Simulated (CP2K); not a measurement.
# C2H4O2Si (SMILES C=C1O[SiH2]O1) at GFN2-xTB

Aim: the vertical ionisation energy of C2H4O2Si at GFN2-xTB, from 2 runs. 

Program for the calculation: CP2K 2026.2.

7 further runs of the same task are left out: 4 that didn't finish, 3 set aside as unsound or not needed.

### Step 1. The molecule

C2H4O2Si: 9 atoms, total charge 0, spin state singlet. SMILES: `C=C1O[SiH2]O1`. The shape is that of a PBE0-D4/def2-TZVP optimisation.

Bond lengths: C1–C2 1.319 Å, C2–O3 1.381 Å, O3–Si4 1.676 Å, C2–O5 1.381 Å, Si4–O5 1.676 Å, C1–H6 1.079 Å, C1–H7 1.079 Å, Si4–H8 1.478 Å, Si4–H9 1.478 Å. Some angles: C1–C2–O3 128.1°, C1–C2–O5 128.1°, O3–C2–O5 103.9°, C2–O3–Si4 87.6°, O3–Si4–O5 80.9°, C2–O5–Si4 87.6°, C2–C1–H6 119.7°, C2–C1–H7 119.7°, O3–Si4–H8 115.3°, O3–Si4–H9 115.3°.

### Step 2. A single-point energy at GFN2-xTB

The input, molecule.xyz:

```xyz
9

C      0.527300     1.358500    -1.129600
C      0.157300     0.383100    -0.322900
O     -0.585200     0.473600     0.838200
Si    -0.440000    -1.190500     0.978300
O      0.421700    -0.967300    -0.442100
H      0.243100     2.374800    -0.904500
H      1.111300     1.132600    -2.008400
H     -1.701100    -1.949600     0.840800
H      0.354100    -1.661500     2.132900
```

The input, job.inp:

```
&GLOBAL
    PROJECT_NAME job
    RUN_TYPE ENERGY
    PRINT_LEVEL MEDIUM
&END

&FORCE_EVAL
    METHOD QS
    &DFT
        &QS
            METHOD XTB
            EPS_DEFAULT 1.0E-10
            &XTB
                GFN_TYPE TBLITE
                &TBLITE
                    METHOD GFN2
                &END
                CHECK_ATOMIC_CHARGES F
            &END
        &END
        &POISSON
            PERIODIC NONE
            POISSON_SOLVER ANALYTIC
        &END
        &SCF
            SCF_GUESS ATOMIC
            EPS_SCF 1.0E-06
            MAX_SCF 150
            ADDED_MOS 8
            &DIAGONALIZATION
                ALGORITHM STANDARD
            &END
            &MIXING
                METHOD DIRECT_P_MIXING
                ALPHA 0.4
            &END
            &SMEAR ON
                METHOD FERMI_DIRAC
                ELECTRONIC_TEMPERATURE [K] 300
            &END
        &END
        &PRINT
            &MOMENTS
                PERIODIC F
                REFERENCE COM
                MAX_MOMENT 1
            &END
            &MO ON
                ENERGIES T
                OCCUPATION_NUMBERS T
                NDIGITS 6
                &EACH
                    QS_SCF 0
                &END
                ADD_LAST NUMERIC
            &END
            &HIRSHFELD OFF
            &END
        &END
    &END
    &SUBSYS
        &CELL
            ABC 14.8 16.3 16.1
            PERIODIC NONE
        &END
        &TOPOLOGY
            COORD_FILE_NAME molecule.xyz
            COORD_FILE_FORMAT XYZ
            &CENTER_COORDINATES
            &END
        &END
    &END
&END
```

Command:

```
$ OMP_NUM_THREADS=1 cp2k.psmp job.inp > job.out
```

The log of the run:

```text
CP2K| version string:                                       CP2K version 2026.2
[...]
 GLOBAL| Method name                                                        CP2K
[...]
 GLOBAL| Run type                                                         ENERGY
[...]
                             - Atoms:                                          9
[...]
                             - Spherical basis functions:                     29
[...]
 Number of electrons:                                                         28
[...]
  *** SCF run converged in    18 steps ***
[...]
  Fermi energy:                                                -0.25972714712336
[...]
 TB_DIPOLE| Moment [Debye]         -0.47129891      -1.24083829       1.02585613
 TB_DIPOLE| Derivative [a.u.]       0.00000000       0.00000000       0.00000000
[...]
 ENERGY| Total FORCE_EVAL ( QS ) energy [hartree]            -16.233258391778026
[...]
```

Wall time 0.24 s (1 thread of Arm Neoverse V2, shared host).

### Step 3. The doublet cation at the same level

molecule.xyz is that of step 2.

The input, mol.inp:

```
&GLOBAL
   PROJECT mol
   RUN_TYPE ENERGY
   PRINT_LEVEL MEDIUM
&END GLOBAL

&FORCE_EVAL
   METHOD Quickstep
   &DFT
      CHARGE 1
      MULTIPLICITY 2
      UKS T
      &QS
         METHOD XTB
         EPS_DEFAULT 1.0E-10
         &XTB
            GFN_TYPE TBLITE
            &TBLITE
               METHOD GFN2
            &END TBLITE
            CHECK_ATOMIC_CHARGES F
         &END XTB
      &END QS
      &POISSON
         PERIODIC NONE
         POISSON_SOLVER ANALYTIC
      &END POISSON
      &SCF
         SCF_GUESS ATOMIC
         EPS_SCF 1.0E-06
         MAX_SCF 150
         ADDED_MOS 8
         &DIAGONALIZATION
            ALGORITHM STANDARD
         &END DIAGONALIZATION
         &MIXING
            METHOD DIRECT_P_MIXING
            ALPHA 0.4
         &END MIXING
         &SMEAR ON
            METHOD FERMI_DIRAC
            ELECTRONIC_TEMPERATURE [K] 300
            FIXED_MAGNETIC_MOMENT 1.0
         &END SMEAR
      &END SCF
      &PRINT
         &MOMENTS
            PERIODIC F
            REFERENCE COM
            MAX_MOMENT 1
         &END MOMENTS
         &MO ON
            ENERGIES T
            OCCUPATION_NUMBERS T
            NDIGITS 6
            &EACH
               QS_SCF 0
            &END EACH
            ADD_LAST NUMERIC
         &END MO
         &HIRSHFELD OFF
         &END HIRSHFELD
      &END PRINT
   &END DFT
   &SUBSYS
      &CELL
         ABC [angstrom] 14.8 16.3 16.1
         PERIODIC NONE
      &END CELL
      &TOPOLOGY
         COORD_FILE_NAME molecule.xyz
         COORD_FILE_FORMAT XYZ
         &CENTER_COORDINATES
         &END CENTER_COORDINATES
      &END TOPOLOGY
   &END SUBSYS
&END FORCE_EVAL
```

Command:

```
$ OMP_NUM_THREADS=1 cp2k.psmp mol.inp > mol.out
```

The log of the run:

```text
CP2K| version string:                                       CP2K version 2026.2
[...]
 GLOBAL| Method name                                                        CP2K
[...]
 GLOBAL| Run type                                                         ENERGY
[...]
                             - Atoms:                                          9
[...]
                             - Spherical basis functions:                     29
[...]
 Number of electrons:                                                         14
[...]
  *** SCF run converged in    26 steps ***
[...]
  Fermi energy:                                                -0.56262931307932
[...]
 TB_DIPOLE| Moment [Debye]         -0.25292369      -0.66449902       0.54899627
 TB_DIPOLE| Derivative [a.u.]       0.00000000       0.00000000       0.00000000
[...]
 ENERGY| Total FORCE_EVAL ( QS ) energy [hartree]            -15.719828043563091
[...]
```

Wall time 0.28 s (1 thread of Arm Neoverse V2, shared host).

### Step 4. Results

At GFN2-xTB:

| quantity | value |
| --- | --- |
| singlet C2H4O2Si: total energy | -16.23326 Eh |
| singlet C2H4O2Si: dipole moment (from atomic charges alone) | 1.68 D |
| singlet C2H4O2Si: HOMO energy | -10.67 eV |
| singlet C2H4O2Si: LUMO energy | -6.17 eV |
| singlet C2H4O2Si: HOMO–LUMO gap | 4.50 eV |
| singlet C2H4O2Si: dispersion energy | -12.89 kJ/mol |
| doublet cation: total energy | -15.71983 Eh |
| doublet cation: HOMO energy (highest over α and β) | -17.47 eV |
| doublet cation: LUMO energy (lowest over α and β) | -17.09 eV |
| doublet cation: dispersion energy | -10.47 kJ/mol |
| vertical ionisation energy (to the doublet cation) | 13.971 eV |

In words: Removing an electron at fixed nuclei costs 13.97 eV (322 kcal/mol). No empirical shift is applied, and without it xTB methods put this difference several eV too high. The dipole (singlet C2H4O2Si) comes from point charges on the atoms alone, without atomic dipoles, so it is partial.
